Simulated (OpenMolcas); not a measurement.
**[C3CuFN3]2− ([Cu(CN)3F]2-), step by step**

We compute a series of 9 runs (ROHF/ANO-R0, CASSCF(9,5)/ANO-R1, CASPT2[IPEA 0](9,5)/ANO-R1, PC-NEVPT2(9,5)/ANO-R1, MC-PDFT[ftrevPBE](9,5)/ANO-R1, SC-NEVPT2(9,5)/ANO-R1, CASPT2(9,5)/ANO-R1) of [C3CuFN3]2− ([Cu(CN)3F]2-). 

The calculation is run with OpenMolcas 26.06.

1 further run of the same task is left out (set aside as unsound or not needed).

**1. The system as given**

The species is [C3CuFN3]2− (8 atoms), meant as a doublet with charge -2. SMILES: `N#[C][Cu-2]([F])([C]#N)[C]#N`. The shape comes from GFN2-xTB, which is rough for such elements, and wasn't checked as a minimum.

Bond lengths: Cu1–C2 1.867 Å, C2–N3 1.163 Å, Cu1–C4 1.811 Å, C4–N5 1.157 Å, Cu1–C6 1.866 Å, C6–N7 1.162 Å, Cu1–F8 1.859 Å. Angles: Cu1–C2–N3 178.5°, C2–Cu1–C4 101.1°, C2–Cu1–C6 137.4°, C2–Cu1–F8 102.7°, C4–Cu1–C6 99.9°, C4–Cu1–F8 112.7°, C6–Cu1–F8 102.7°, Cu1–C4–N5 178.8°, Cu1–C6–N7 177.7°.

**2. A single-point energy at ROHF/ANO-R0 (sfX2C) (run 1)**

File step1.inp:

```
* C3CuFN3 Hartree-Fock
>>> EXPORT MOLCAS_PRINT=2
&GATEWAY
Coord
8
angstrom
Cu       0.009840      -0.270640      -0.194900
C        1.774250      -0.624510       0.303030
N        2.882460      -0.831470       0.586980
C       -0.052180       1.529600      -0.004020
N       -0.100430       2.676870       0.141420
C       -1.701920      -0.714300       0.401290
N       -2.785580      -0.961340       0.741880
F       -0.026450      -0.804210      -1.975680
Basis=ANO-R0
Group=NoSym
&SEWARD
&SCF
UHF
Charge=-2
Spin=2
PrOrbitals=1
&RASSCF
FileOrb=$Project.UnaOrb
Spin=2
Nactel=1 0 0
Inactive=39
Ras2=1
OutOrbitals=Canonical
OrbListing=NoCore
```

Launch:

```bash
$ export MOLCAS_MEM=1860
$ pymolcas step1.inp > step1.log
```

Standard output (excerpt; [...] marks lines left out):

```text
--- Start Module: gateway ---
[...]
--- Stop Module: gateway /rc=_RC_ALL_IS_WELL_ ---
[...]
      Basis functions           50
[...]
--- Start Module: scf ---
[...]
       Convergence after  40 Iterations
[...]
::    Total SCF energy                              -2029.0469560963
[...]
      Total spin, S                                     0.5188960786
[...]
--- Stop Module: scf /rc=_RC_ALL_IS_WELL_ ---
[...]
--- Start Module: rasscf ---
[...]
      Number of active orbitals                  1
[...]
      Spin quantum number                      0.5
[...]
      Active orbitals                            1
[...]
      Number of CSFs                             1
[...]
      Number of root(s) required                 1
[...]
      Convergence after 22 iterations
[...]
      printout of CI-coefficients larger than  0.05 for root  1
      energy=   -2029.039804
      conf/sym  1     Coeff  Weight
             1  u   1.00000 1.00000
      Natural orbitals and occupation numbers for root  1
      sym 1:   1.000000
      ************************************************************************************************************************
      *                                                    Final results                                                     *
[...]
::    RASSCF root number  1 Total energy:  -2029.03980380
[...]
      Total electronic charge=   79.000000
      Total            charge=   -2.000000
[...]
      Dipole Moment (debye):
      Origin of the operator (angstrom)=    0.0019   -0.1103   -0.1301
                   X=  1.0712E-01               Y= -2.0014E+00               Z= -3.5433E-01           Total=  2.0354E+00
      Center of Charge (angstrom)
[...]
--- Stop Module: rasscf /rc=_RC_ALL_IS_WELL_ ---
[...]
```

It took 12 s on 1 thread of Arm Neoverse V1, shared host; peak memory 0.41 GiB.

**3. The excited states at CASSCF(9,5)/ANO-R1 (sfX2C, RICD fitting, 5 states averaged) (run 2)**

File step2.input:

```
* C3CuFN3 CASSCF
>>> EXPORT MOLCAS_PRINT=2

&GATEWAY
  Coord
  8
  angstrom
  Cu       0.009840      -0.270640      -0.194900
  C        1.774250      -0.624510       0.303030
  N        2.882460      -0.831470       0.586980
  C       -0.052180       1.529600      -0.004020
  N       -0.100430       2.676870       0.141420
  C       -1.701920      -0.714300       0.401290
  N       -2.785580      -0.961340       0.741880
  F       -0.026450      -0.804210      -1.975680
  Basis=ANO-R0
  Group=NoSym

&SEWARD

&RASSCF
  FileOrb=$CurrDir/step1.RasOrb
  Alter=4
  1 21 36
  1 22 37
  1 24 38
  1 25 39
  Spin=2
  Nactel=9 0 0
  Inactive=35
  Ras2=5
  CIRoot=5 5 1
  OrbListing=Nothing
>>> COPY $Project.RunFile RUNFIL1
>>> COPY $Project.RasOrb INPORB

&GATEWAY
  Coord
  8
  angstrom
  Cu       0.009840      -0.270640      -0.194900
  C        1.774250      -0.624510       0.303030
  N        2.882460      -0.831470       0.586980
  C       -0.052180       1.529600      -0.004020
  N       -0.100430       2.676870       0.141420
  C       -1.701920      -0.714300       0.401290
  N       -2.785580      -0.961340       0.741880
  F       -0.026450      -0.804210      -1.975680
  Basis=ANO-R1
  Group=NoSym
  RICD

&SEWARD
>>> COPY $Project.RunFile RUNFIL2

&EXPBAS

&RASSCF
  FileOrb=$Project.ExpOrb
  Spin=2
  Nactel=9 0 0
  Inactive=35
  Ras2=5
  CIRoot=5 5 1
  OrbListing=NoCore
  OrbAppear=Compact
```

Launch:

```bash
$ export MOLCAS_MEM=1860
$ pymolcas step2.input > step2.log
```

Standard output (excerpt; [...] marks lines left out):

```text
--- Start Module: gateway ---
[...]
--- Stop Module: gateway /rc=_RC_ALL_IS_WELL_ ---
[...]
      Basis functions           50
[...]
      Number of active orbitals                  5
[...]
      Spin quantum number                      0.5
[...]
      Active orbitals                            5
[...]
      Number of CSFs                             5
[...]
      Number of root(s) required                 5
[...]
      Convergence after 21 iterations
[...]
      printout of CI-coefficients larger than  0.05 for root  1
      energy=   -2029.037975
      conf/sym  11111     Coeff  Weight
             1  2222u   0.47946 0.22988
             2  222u2  -0.19971 0.03988
             3  22u22  -0.44890 0.20151
             4  2u222  -0.28671 0.08220
             5  u2222  -0.66823 0.44653
[...]
      Natural orbitals and occupation numbers for root  1
      sym 1:   1.000000   2.000000   2.000000   2.000000   2.000000
      Natural orbitals and occupation numbers for root  2
      sym 1:   2.000000   1.000000   2.000000   2.000000   2.000000
      Natural orbitals and occupation numbers for root  3
      sym 1:   2.000000   1.000000   2.000000   2.000000   2.000000
[...]
::    RASSCF root number  1 Total energy:  -2029.03797505
::    RASSCF root number  2 Total energy:  -2029.01434634
[...]
      Basis functions          129
[...]
      Convergence after 18 iterations
[...]
      Natural orbitals and occupation numbers for root  2
      sym 1:   2.000000   1.000000   2.000000   2.000000   2.000000
      Natural orbitals and occupation numbers for root  3
      sym 1:   2.000000   2.000000   2.000000   2.000000   1.000000
      Natural orbitals and occupation numbers for root  4
      sym 1:   2.000000   1.000000   2.000000   2.000000   2.000000
      Natural orbitals and occupation numbers for root  5
      sym 1:   2.000000   2.000000   1.000000   2.000000   2.000000
      ************************************************************************************************************************
      *                                                    Final results                                                     *
[...]
::    RASSCF root number  2 Total energy:  -2029.85890054
::    RASSCF root number  3 Total energy:  -2029.85044241
::    RASSCF root number  4 Total energy:  -2029.83480928
::    RASSCF root number  5 Total energy:  -2029.83319210
[...]
      Total electronic charge=   79.000000
      Total            charge=   -2.000000
[...]
```

It took 40 s on 1 thread of Arm Neoverse V1, shared host; peak memory 0.41 GiB.

The roots found:

```tsv
excited state	energy (eV)
1	0.527
2	0.757
3	1.183
4	1.227
```

Runs 3 to 5 aren't shown in full; the table further down has their settings and results.

(Part 1 of 2 ends here.)
